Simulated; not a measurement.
# HfZr2Te6: the cost of one run

Method: DFT PBE, scalar-relativistic, plane waves, PAW.

3 further runs of the same task are left out: 2 that didn't finish, 1 set aside as unsound or not needed.

## Step 1: The structure to begin with

Symmetry: P-31m, No. 162, trigonal system. Conventional cell: a = 6.694 Å, b = 6.694 Å, c = 6.722 Å, α = 90.00°, β = 90.00°, γ = 120.00°. Around Zr (site symmetry 32) lie 6 Te at 2.81 Å. Around Hf (site symmetry -3m) lie 6 Te at 2.81 Å. Te (site symmetry m) has 2 Zr at 2.81 Å and 1 Hf at 2.81 Å as nearest neighbours.

Coordinates:

```cif
data_structure
_symmetry_space_group_name_H-M 'P-31m'
_symmetry_Int_Tables_number 162
_cell_length_a 6.6941
_cell_length_b 6.6941
_cell_length_c 6.7221
_cell_angle_alpha 90.000
_cell_angle_beta 90.000
_cell_angle_gamma 120.000
_cell_volume 260.87
loop_
_atom_site_label
_atom_site_type_symbol
_atom_site_symmetry_multiplicity
_atom_site_Wyckoff_symbol
_atom_site_fract_x
_atom_site_fract_y
_atom_site_fract_z
_atom_site_occupancy
Zr1 Zr 2 c 0.33333 0.66667 0.00000 1
Hf1 Hf 1 a 0.00000 0.00000 0.00000 1
Te1 Te 6 k 0.66667 0.00000 0.74681 1
```

The start is an ordering of an alloy on its end members' structure types: elements ordered on the sites of the ZrTe2 type, Hf/Zr on Zr (P-31m, No. 162).

## Step 2: The guess as it stands, on a coarse mesh

The input, input.yaml:

```yaml
crystal:
  lattice:
    - [6.69411966, 0.0, 0.0]
    - [-3.34705983, 5.79727768, 0.0]
    - [0.0, 0.0, 6.72212503]
  atoms:
    - { symbol: Zr, position: [0.33333333, 0.66666667, 0.0] }
    - { symbol: Zr, position: [0.66666667, 0.33333333, 0.0] }
    - { symbol: Hf, position: [0.0, 0.0, 0.0] }
    - { symbol: Te, position: [0.66666667, 0.0, 0.74681187] }
    - { symbol: Te, position: [0.33333333, 0.33333333, 0.74681187] }
    - { symbol: Te, position: [0.0, 0.66666667, 0.74681187] }
    - { symbol: Te, position: [0.33333333, 0.0, 0.25318813] }
    - { symbol: Te, position: [0.0, 0.33333333, 0.25318813] }
    - { symbol: Te, position: [0.66666667, 0.66666667, 0.25318813] }
basis:
  ecutwfc: 420
kpoints:
  mp_grid: { grid: [3, 3, 4] }
hamiltonian:
  xc: pbe
scf:
  occupations: { method: gaussian, width: 0.1 }
  lower_state_search: "off"
output:
  forces: true
  stress: true
  eigenvalues: true
```

Command:

```bash
$ dft run input.yaml --threads 1 --pin off --max-ram 2560MiB --backend cpu --events-out ev --progress --plain --runs-dir out
```

**Question.** How long does this run take on 1 thread of Intel Xeon Platinum 8259CL at 2.50GHz (Skylake/Cascade Lake), shared host, and how much memory does it need?

About 22 s, with a peak of 0.67 GiB.
